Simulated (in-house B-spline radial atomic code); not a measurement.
# Rf²⁺: a fraction of an electron moved 5d → 7d

Aim: the energy of Rf²⁺ as a fraction of an electron is moved 5d → 7d, to see how far it bends away from a straight line.

The numbers are computed with in-house B-spline radial atomic code version 1 (scalar-relativistic (spin-free one-electron X2C) HSE06, spin-polarised, spherical fractional occupations, Fermi nucleus, basis-set limit), except any that are marked as measured or tabulated.

### Step 1. The atom as given

| Property | Result |
| --- | --- |
| element | rutherfordium (Z = 104) |
| charge | +2 |
| electrons | 102 |
| configuration | [Rn] 5f14 7s2 |
| Hamiltonian | scalar-relativistic (X2C) |
| nucleus | Fermi, rms radius 5.953 fm |

The outer shells:

[Rn] 5f14 7s2
```
[Rn] core
5f [↑↓][↑↓][↑↓][↑↓][↑↓][↑↓][↑↓]
7s [↑↓]
```

Where spins are not typed, each open shell is filled with up spins first.

### Step 2. The start, at fraction 0

The run's settings:

```ini
Z = 104
electrons = 102.0
configuration = [Rn] 5f14 7s2
hamiltonian = x2c
method = hse06
spin_polarised = True
nucleus = fermi
rms_radius = 5.953235317554127
mass_number = 267
atomic_mass = 267.121787
speed_of_light = 137.035999084
```

The program writes no log. Results of the run, from its result record (rounded, main fields):

```text
{
  "status": "converged",
  "scf [iteration, energy, orbital gradient]": [
    [1, -38522.9835901, 2.38],
    [2, -38526.1118996, 0.289],
    [3, -38526.9265917, 0.0835],
    [4, -38526.9818559, 0.0374],
    [5, -38526.9820987, 0.0137],
    [6, -38526.9836144, 0.00885],
    [7, -38526.9861009, 0.00153],
    [8, -38526.9861684, 2.53e-05],
    [9, -38526.9861685, 2.42e-06],
    [10, -38526.9861685, 9.12e-08]
  ],
  "energy [hartree]": {"total": -38526.9861685, "kinetic": 51180.015051, "nuclear": -103176.017879, "coulomb": 14084.6750951, "exact_exchange": -149.605980176, "xc": -466.052455746},
  "orbitals [hartree, bohr; up spins, the down spins are equal]": [
    ["name", "occ", "eps", "<r>", "<r^2>", "<1/r>", "r_max"],
    ["1s up", 1.0, -5772.6111, 0.010218, 0.00015543, 188.89, 0.0052145],
    ["2s up", 1.0, -1135.8934, 0.045934, 0.0025803, 46.296, 0.0392],
    ["2p up", 3.0, -906.89452, 0.044688, 0.002474, 29.43, 0.034101],
    ["3s up", 1.0, -299.13303, 0.12129, 0.017023, 15.863, 0.11308],
    ["3p up", 3.0, -236.87443, 0.12784, 0.019108, 11.494, 0.11814],
    ["3d up", 5.0, -188.06825, 0.11861, 0.016442, 10.098, 0.097864],
    ["4s up", 1.0, -82.506533, 0.26122, 0.077234, 6.5949, 0.25095],
    ["4p up", 3.0, -62.098066, 0.28524, 0.092584, 5.1221, 0.27257],
    ["4d up", 5.0, -43.669627, 0.2967, 0.10126, 4.492, 0.27681],
    ["5s up", 1.0, -20.218556, 0.52725, 0.31105, 2.9365, 0.50713],
    ["5p up", 3.0, -13.543097, 0.59737, 0.40079, 2.3443, 0.56744],
    ["4f up", 7.0, -26.249967, 0.28519, 0.094141, 4.1213, 0.23529],
    ["5d up", 5.0, -7.1252316, 0.69022, 0.54097, 1.9419, 0.63339],
    ["6s up", 1.0, -3.6267578, 1.1453, 1.4657, 1.2116, 1.0515],
    ["6p up", 3.0, -1.9934214, 1.4333, 2.3103, 0.91007, 1.2712],
    ["5f up", 7.0, -1.4143344, 0.93409, 1.0452, 1.4114, 0.7425],
    ["7s up", 1.0, -0.75837567, 2.8517, 9.0515, 0.44606, 2.5682]
  ],
  "sum_r [bohr^k]": {"-1": 1063.063, "1": 52.98191, "2": 61.33908}
}
```

Run time: 1.8 s. Hardware: 1 thread, shared host.

### Step 3. 0.125 electron moved 5d → 7d

Settings: those of step 2 with these lines changed.

```diff
@@ -2,3 +2,3 @@
 electrons = 102.0
-configuration = [Rn] 5f14 7s2
+configuration = [Xe] 4f14 5d9.875 5f14 6s2 6p6 7s2 7d0.125
 hamiltonian = x2c
```

Results of the run:

```text
{
  "status": "converged",
  "scf [iteration, energy, orbital gradient]": [
    [1, -38522.1448252, 2.38],
    [2, -38525.3778968, 0.287],
    [3, -38526.0726774, 0.0869],
    [4, -38526.1180402, 0.0376],
    [5, -38526.1191313, 0.0125],
    [6, -38526.1200593, 0.00797],
    [7, -38526.1216681, 0.00151],
    [8, -38526.1217328, 2.63e-05],
    [9, -38526.1217329, 2.17e-06],
    [10, -38526.1217329, 8.56e-08]
  ],
  "energy [hartree]": {"total": -38526.1217329, "kinetic": 51179.2469009, "nuclear": -103167.092976, "coulomb": 14077.2268086, "exact_exchange": -149.545940946, "xc": -465.956525397},
  "orbitals [hartree, bohr; first row names the columns]": [
    ["name", "occ", "eps", "<r>"],
    ["1s up", 1.0, -5772.6984, 0.010218],
    ["1s down", 1.0, -5772.6984, 0.010218],
    ["2s up", 1.0, -1135.9817, 0.045934],
    ["2s down", 1.0, -1135.98, 0.045934],
    ["2p up", 3.0, -906.98293, 0.044688],
    ["2p down", 3.0, -906.98123, 0.044688],
    ["3s up", 1.0, -299.21534, 0.12129],
    ["3s down", 1.0, -299.21449, 0.12129],
    ["3p up", 3.0, -236.95661, 0.12784],
    ["3p down", 3.0, -236.95567, 0.12784],
    ["3d up", 5.0, -188.15127, 0.1186],
    ["3d down", 5.0, -188.14966, 0.1186],
    ["4s up", 1.0, -82.587061, 0.26122],
    ["4s down", 1.0, -82.585242, 0.26122],
    ["4p up", 3.0, -62.178215, 0.28524],
    ["4p down", 3.0, -62.176601, 0.28524],
    ["4d up", 5.0, -43.749761, 0.29669],
    ["4d down", 5.0, -43.747615, 0.2967],
    ["5s up", 1.0, -20.295868, 0.52718],
    ["5s down", 1.0, -20.288402, 0.52714],
    ["5p up", 3.0, -13.6183, 0.5972],
    ["5p down", 3.0, -13.609045, 0.5972],
    ["4f up", 7.0, -26.329864, 0.28518],
    ["4f down", 7.0, -26.32816, 0.28517],
    ["5d up", 5.0, -7.1969902, 0.68972],
    ["5d down", 4.875, -7.1837922, 0.68987],
    ["5f up", 7.0, -1.4768546, 0.92939],
    ["5f down", 7.0, -1.4715913, 0.93026],
    ["6s up", 1.0, -3.6805376, 1.1431],
    ["6s down", 1.0, -3.6784797, 1.1434],
    ["6p up", 3.0, -2.0385875, 1.4278],
    ["6p down", 3.0, -2.0375201, 1.4282],
    ["7s up", 1.0, -0.78054761, 2.8284],
    ["7s down", 1.0, -0.77944327, 2.8235],
    ["7d up", 0.125, -0.24549922, 6.036]
  ],
  "sum_r [bohr^k]": {"-1": 1062.977, "1": 53.49713, "2": 65.76572},
  "energy_minus_base [hartree]": 0.864435607
}
```

Wall time 1.8 s (1 thread, shared host).

energy_minus_base is the energy less that of the reference run.

### Step 4. 0.25 electron moved 5d → 7d

Settings: those of step 3 with these lines changed.

```diff
@@ -2,3 +2,3 @@
 electrons = 102.0
-configuration = [Xe] 4f14 5d9.875 5f14 6s2 6p6 7s2 7d0.125
+configuration = [Xe] 4f14 5d9.75 5f14 6s2 6p6 7s2 7d0.25
 hamiltonian = x2c
```

Results of the run:

```text
{
  "status": "converged",
  "scf [iteration, energy, orbital gradient]": [
    [1, -38521.2920446, 2.38],
    [2, -38524.6149746, 0.28],
    [3, -38525.2095995, 0.0881],
    [4, -38525.2480046, 0.0373],
    [5, -38525.2496292, 0.0113],
    [6, -38525.2502573, 0.00625],
    [7, -38525.2512525, 0.00147],
    [8, -38525.2513127, 2.65e-05],
    [9, -38525.2513128, 1.96e-06],
    [10, -38525.2513128, 6.74e-08]
  ],
  "energy [hartree]": {"total": -38525.2513128, "kinetic": 51178.4739638, "nuclear": -103158.155, "coulomb": 14069.7772307, "exact_exchange": -149.486597809, "xc": -465.860909182},
  "orbitals [hartree, bohr; first row names the columns]": [
    ["name", "occ", "eps", "<r>"],
    ["1s up", 1.0, -5772.7859, 0.010218],
    ["1s down", 1.0, -5772.7858, 0.010218],
    ["2s up", 1.0, -1136.0702, 0.045933],
    ["2s down", 1.0, -1136.0668, 0.045933],
    ["2p up", 3.0, -907.07149, 0.044688],
    ["2p down", 3.0, -907.0681, 0.044688],
    ["3s up", 1.0, -299.29781, 0.12129],
    ["3s down", 1.0, -299.29612, 0.12129],
    ["3p up", 3.0, -237.03896, 0.12784],
    ["3p down", 3.0, -237.03707, 0.12784],
    ["3d up", 5.0, -188.23445, 0.1186],
    ["3d down", 5.0, -188.23123, 0.1186],
    ["4s up", 1.0, -82.667731, 0.26122],
    ["4s down", 1.0, -82.664089, 0.26122],
    ["4p up", 3.0, -62.258503, 0.28523],
    ["4p down", 3.0, -62.255271, 0.28524],
    ["4d up", 5.0, -43.830032, 0.29669],
    ["4d down", 5.0, -43.825736, 0.29669],
    ["5s up", 1.0, -20.373274, 0.5271],
    ["5s down", 1.0, -20.358328, 0.52704],
    ["5p up", 3.0, -13.693574, 0.59702],
    ["5p down", 3.0, -13.67505, 0.59702],
    ["4f up", 7.0, -26.409899, 0.28517],
    ["4f down", 7.0, -26.40649, 0.28516],
    ["5d up", 5.0, -7.2687865, 0.68922],
    ["5d down", 4.75, -7.2423727, 0.68952],
    ["5f up", 7.0, -1.5394356, 0.92484],
    ["5f down", 7.0, -1.5288571, 0.92652],
    ["6s up", 1.0, -3.734205, 1.1409],
    ["6s down", 1.0, -3.7300665, 1.1414],
    ["6p up", 3.0, -2.0836029, 1.4224],
    ["6p down", 3.0, -2.0814343, 1.4231],
    ["7s up", 1.0, -0.80254721, 2.8038],
    ["7s down", 1.0, -0.80028727, 2.797],
    ["7d up", 0.25, -0.25398072, 5.9398]
  ],
  "sum_r [bohr^k]": {"-1": 1062.892, "1": 53.99073, "2": 69.88353},
  "energy_minus_base [hartree]": 1.7348557
}
```

Wall time 1.7 s (1 thread, shared host).

### Step 5. 0.375 electron moved 5d → 7d

Settings: those of step 4 with these lines changed.

```diff
@@ -2,3 +2,3 @@
 electrons = 102.0
-configuration = [Xe] 4f14 5d9.75 5f14 6s2 6p6 7s2 7d0.25
+configuration = [Xe] 4f14 5d9.625 5f14 6s2 6p6 7s2 7d0.375
 hamiltonian = x2c
```

Results of the run:

```text
{
  "status": "converged",
  "scf [iteration, energy, orbital gradient]": [
    [1, -38520.4252252, 2.38],
    [2, -38523.82607, 0.277],
    [3, -38524.3380011, 0.0892],
    [4, -38524.3716327, 0.0371],
    [5, -38524.3735983, 0.0104],
    [6, -38524.3740841, 0.00479],
    [7, -38524.3746634, 0.0014],
    [8, -38524.3747179, 2.67e-05],
    [9, -38524.374718, 1.74e-06],
    [10, -38524.374718, 1.6e-07]
  ],
  "energy [hartree]": {"total": -38524.374718, "kinetic": 51177.6962411, "nuclear": -103149.200646, "coulomb": 14062.3230183, "exact_exchange": -149.427953153, "xc": -465.765378045},
  "orbitals [hartree, bohr; first row names the columns]": [
    ["name", "occ", "eps", "<r>"],
    ["1s up", 1.0, -5772.8735, 0.010218],
    ["1s down", 1.0, -5772.8734, 0.010218],
    ["2s up", 1.0, -1136.1589, 0.045933],
    ["2s down", 1.0, -1136.1537, 0.045933],
    ["2p up", 3.0, -907.16024, 0.044688],
    ["2p down", 3.0, -907.15514, 0.044688],
    ["3s up", 1.0, -299.38047, 0.12129],
    ["3s down", 1.0, -299.37793, 0.12129],
    ["3p up", 3.0, -237.12149, 0.12784],
    ["3p down", 3.0, -237.11866, 0.12784],
    ["3d up", 5.0, -188.31782, 0.1186],
    ["3d down", 5.0, -188.31298, 0.1186],
    ["4s up", 1.0, -82.748577, 0.26121],
    ["4s down", 1.0, -82.743108, 0.26122],
    ["4p up", 3.0, -62.338962, 0.28523],
    ["4p down", 3.0, -62.334109, 0.28523],
    ["4d up", 5.0, -43.910473, 0.29668],
    ["4d down", 5.0, -43.904022, 0.29668],
    ["5s up", 1.0, -20.450807, 0.52703],
    ["5s down", 1.0, -20.428366, 0.52693],
    ["5p up", 3.0, -13.768949, 0.59684],
    ["5p down", 3.0, -13.741143, 0.59683],
    ["4f up", 7.0, -26.490106, 0.28516],
    ["4f down", 7.0, -26.484988, 0.28514],
    ["5d up", 5.0, -7.3406536, 0.68872],
    ["5d down", 4.625, -7.301005, 0.68916],
    ["5f up", 7.0, -1.6021111, 0.92043],
    ["5f down", 7.0, -1.5861673, 0.92287],
    ["6s up", 1.0, -3.7877966, 1.1386],
    ["6s down", 1.0, -3.7815581, 1.1394],
    ["6p up", 3.0, -2.1285012, 1.4171],
    ["6p down", 3.0, -2.1252072, 1.4181],
    ["7s up", 1.0, -0.82409477, 2.7796],
    ["7s down", 1.0, -0.82091158, 2.7718],
    ["7d up", 0.375, -0.26417889, 5.8336]
  ],
  "sum_r [bohr^k]": {"-1": 1062.806, "1": 54.46017, "2": 73.63396},
  "energy_minus_base [hartree]": 2.6114505
}
```

It took 1.7 s on 1 thread, shared host.

### Step 6. 0.5 electron moved 5d → 7d

Settings: those of step 5 with these lines changed.

```diff
@@ -2,3 +2,3 @@
 electrons = 102.0
-configuration = [Xe] 4f14 5d9.625 5f14 6s2 6p6 7s2 7d0.375
+configuration = [Xe] 4f14 5d9.5 5f14 6s2 6p6 7s2 7d0.5
 hamiltonian = x2c
```

Results of the run:

```text
{
  "status": "converged",
  "scf [iteration, energy, orbital gradient]": [
    [1, -38519.5444212, 2.38],
    [2, -38523.0138202, 0.274],
    [3, -38523.4586699, 0.0902],
    [4, -38523.4891445, 0.0369],
    [5, -38523.4913335, 0.00965],
    [6, -38523.4917627, 0.0036],
    [7, -38523.4920684, 0.00131],
    [8, -38523.4921156, 2.68e-05],
    [9, -38523.4921156, 1.57e-06],
    [10, -38523.4921156, 3.11e-07]
  ],
  "energy [hartree]": {"total": -38523.4921156, "kinetic": 51176.9131455, "nuclear": -103140.248285, "coulomb": 14054.8833166, "exact_exchange": -149.370025765, "xc": -465.670267201},
  "orbitals [hartree, bohr; first row names the columns]": [
    ["name", "occ", "eps", "<r>"],
    ["1s up", 1.0, -5772.9611, 0.010218],
    ["1s down", 1.0, -5772.961, 0.010218],
    ["2s up", 1.0, -1136.2476, 0.045933],
    ["2s down", 1.0, -1136.2407, 0.045933],
    ["2p up", 3.0, -907.24899, 0.044688],
    ["2p down", 3.0, -907.24218, 0.044687],
    ["3s up", 1.0, -299.46313, 0.12129],
    ["3s down", 1.0, -299.45975, 0.12129],
    ["3p up", 3.0, -237.20403, 0.12784],
    ["3p down", 3.0, -237.20026, 0.12784],
    ["3d up", 5.0, -188.40119, 0.1186],
    ["3d down", 5.0, -188.39474, 0.1186],
    ["4s up", 1.0, -82.829408, 0.26121],
    ["4s down", 1.0, -82.822108, 0.26122],
    ["4p up", 3.0, -62.419403, 0.28523],
    ["4p down", 3.0, -62.412924, 0.28523],
    ["4d up", 5.0, -43.990894, 0.29667],
    ["4d down", 5.0, -43.982282, 0.29668],
    ["5s up", 1.0, -20.528277, 0.52695],
    ["5s down", 1.0, -20.498325, 0.52682],
    ["5p up", 3.0, -13.844237, 0.59667],
    ["5p down", 3.0, -13.807134, 0.59665],
    ["4f up", 7.0, -26.570293, 0.28515],
    ["4f down", 7.0, -26.563465, 0.28512],
    ["5d up", 5.0, -7.4124041, 0.68822],
    ["5d down", 4.5, -7.3594995, 0.68881],
    ["5f up", 7.0, -1.664696, 0.91614],
    ["5f down", 7.0, -1.6433352, 0.9193],
    ["6s up", 1.0, -3.8411308, 1.1364],
    ["6s down", 1.0, -3.8327696, 1.1374],
    ["6p up", 3.0, -2.1731088, 1.4117],
    ["6p down", 3.0, -2.1686604, 1.4131],
    ["7s up", 1.0, -0.84511811, 2.7571],
    ["7s down", 1.0, -0.84116033, 2.7479],
    ["7d up", 0.5, -0.27475807, 5.7142]
  ],
  "sum_r [bohr^k]": {"-1": 1062.721, "1": 54.90136, "2": 76.98106},
  "energy_minus_base [hartree]": 3.49405285
}
```

It took 1.7 s on 1 thread, shared host.

### Step 7. 0.625 electron moved 5d → 7d

Settings: those of step 6 with these lines changed.

```diff
@@ -2,3 +2,3 @@
 electrons = 102.0
-configuration = [Xe] 4f14 5d9.5 5f14 6s2 6p6 7s2 7d0.5
+configuration = [Xe] 4f14 5d9.375 5f14 6s2 6p6 7s2 7d0.625
 hamiltonian = x2c
```

Results of the run:

```text
{
  "status": "converged",
  "scf [iteration, energy, orbital gradient]": [
    [1, -38518.649571, 2.38],
    [2, -38522.180297, 0.271],
    [3, -38522.5720493, 0.0911],
    [4, -38522.6005722, 0.0368],
    [5, -38522.6029121, 0.00915],
    [6, -38522.6033033, 0.00298],
    [7, -38522.6034617, 0.00117],
    [8, -38522.6034993, 2.68e-05],
    [9, -38522.6034993, 1.46e-06],
    [10, -38522.6034993, 2.98e-07]
  ],
  "energy [hartree]": {"total": -38522.6034993, "kinetic": 51176.1242484, "nuclear": -103131.302075, "coulomb": 14047.4628117, "exact_exchange": -149.312842998, "xc": -465.575641096},
  "orbitals [hartree, bohr; first row names the columns]": [
    ["name", "occ", "eps", "<r>"],
    ["1s up", 1.0, -5773.0486, 0.010218],
    ["1s down", 1.0, -5773.0485, 0.010218],
    ["2s up", 1.0, -1136.3363, 0.045933],
    ["2s down", 1.0, -1136.3276, 0.045933],
    ["2p up", 3.0, -907.33769, 0.044687],
    ["2p down", 3.0, -907.32917, 0.044687],
    ["3s up", 1.0, -299.54576, 0.12129],
    ["3s down", 1.0, -299.54153, 0.12129],
    ["3p up", 3.0, -237.28653, 0.12784],
    ["3p down", 3.0, -237.28181, 0.12784],
    ["3d up", 5.0, -188.48453, 0.1186],
    ["3d down", 5.0, -188.47646, 0.1186],
    ["4s up", 1.0, -82.910177, 0.26121],
    ["4s down", 1.0, -82.901041, 0.26121],
    ["4p up", 3.0, -62.499777, 0.28522],
    ["4p down", 3.0, -62.491669, 0.28522],
    ["4d up", 5.0, -44.071249, 0.29667],
    ["4d down", 5.0, -44.060471, 0.29667],
    ["5s up", 1.0, -20.605636, 0.52687],
    ["5s down", 1.0, -20.568157, 0.5267],
    ["5p up", 3.0, -13.919393, 0.59648],
    ["5p down", 3.0, -13.872973, 0.59647],
    ["4f up", 7.0, -26.650415, 0.28514],
    ["4f down", 7.0, -26.641873, 0.28511],
    ["5d up", 5.0, -7.4839916, 0.68771],
    ["5d down", 4.375, -7.4178087, 0.68845],
    ["5f up", 7.0, -1.7271459, 0.91198],
    ["5f down", 7.0, -1.7003157, 0.91581],
    ["6s up", 1.0, -3.8941668, 1.1341],
    ["6s down", 1.0, -3.8836582, 1.1354],
    ["6p up", 3.0, -2.2173928, 1.4065],
    ["6p down", 3.0, -2.2117561, 1.4081],
    ["7s up", 1.0, -0.86581279, 2.7363],
    ["7s down", 1.0, -0.86102852, 2.7251],
    ["7d up", 0.625, -0.28455205, 5.5956]
  ],
  "sum_r [bohr^k]": {"-1": 1062.635, "1": 55.31775, "2": 79.99978},
  "energy_minus_base [hartree]": 4.38266912
}
```

Run time: 1.7 s. Hardware: 1 thread, shared host.

### Step 8. 0.75 electron moved 5d → 7d

Settings: those of step 7 with these lines changed.

```diff
@@ -2,3 +2,3 @@
 electrons = 102.0
-configuration = [Xe] 4f14 5d9.375 5f14 6s2 6p6 7s2 7d0.625
+configuration = [Xe] 4f14 5d9.25 5f14 6s2 6p6 7s2 7d0.75
 hamiltonian = x2c
```

Results of the run:

```text
{
  "status": "converged",
  "scf [iteration, energy, orbital gradient]": [
    [1, -38517.7406425, 2.38],
    [2, -38521.3271455, 0.268],
    [3, -38521.6783875, 0.0919],
    [4, -38521.7058446, 0.0367],
    [5, -38521.7082979, 0.00881],
    [6, -38521.7086783, 0.00247],
    [7, -38521.7087524, 0.000985],
    [8, -38521.7087788, 2.72e-05],
    [9, -38521.7087788, 1.37e-06],
    [10, -38521.7087788, 2.41e-07]
  ],
  "energy [hartree]": {"total": -38521.7087788, "kinetic": 51175.3299983, "nuclear": -103122.351999, "coulomb": 14040.0510183, "exact_exchange": -149.25642949, "xc": -465.481366539},
  "orbitals [hartree, bohr; first row names the columns]": [
    ["name", "occ", "eps", "<r>"],
    ["1s up", 1.0, -5773.1362, 0.010218],
    ["1s down", 1.0, -5773.1361, 0.010218],
    ["2s up", 1.0, -1136.425, 0.045933],
    ["2s down", 1.0, -1136.4146, 0.045933],
    ["2p up", 3.0, -907.42645, 0.044687],
    ["2p down", 3.0, -907.41621, 0.044687],
    ["3s up", 1.0, -299.62844, 0.12129],
    ["3s down", 1.0, -299.62336, 0.12129],
    ["3p up", 3.0, -237.36908, 0.12784],
    ["3p down", 3.0, -237.36342, 0.12784],
    ["3d up", 5.0, -188.56792, 0.1186],
    ["3d down", 5.0, -188.55823, 0.1186],
    ["4s up", 1.0, -82.990987, 0.2612],
    ["4s down", 1.0, -82.980011, 0.26121],
    ["4p up", 3.0, -62.580188, 0.28522],
    ["4p down", 3.0, -62.570447, 0.28522],
    ["4d up", 5.0, -44.151638, 0.29666],
    ["4d down", 5.0, -44.138688, 0.29667],
    ["5s up", 1.0, -20.682987, 0.52679],
    ["5s down", 1.0, -20.637963, 0.52659],
    ["5p up", 3.0, -13.994516, 0.5963],
    ["5p down", 3.0, -13.938764, 0.59628],
    ["4f up", 7.0, -26.730573, 0.28513],
    ["4f down", 7.0, -26.720315, 0.28509],
    ["5d up", 5.0, -7.5555186, 0.6872],
    ["5d down", 4.25, -7.4760343, 0.68808],
    ["5f up", 7.0, -1.7895633, 0.90794],
    ["5f down", 7.0, -1.7572126, 0.9124],
    ["6s up", 1.0, -3.9470087, 1.1319],
    ["6s down", 1.0, -3.9343308, 1.1335],
    ["6p up", 3.0, -2.2614573, 1.4013],
    ["6p down", 3.0, -2.2546014, 1.4033],
    ["7s up", 1.0, -0.88628896, 2.7159],
    ["7s down", 1.0, -0.88062797, 2.7031],
    ["7d up", 0.75, -0.29366025, 5.4872]
  ],
  "sum_r [bohr^k]": {"-1": 1062.549, "1": 55.71522, "2": 82.77681},
  "energy_minus_base [hartree]": 5.27738963
}
```

It took 1.7 s on 1 thread, shared host.

(Continued in part 2 of 2.)
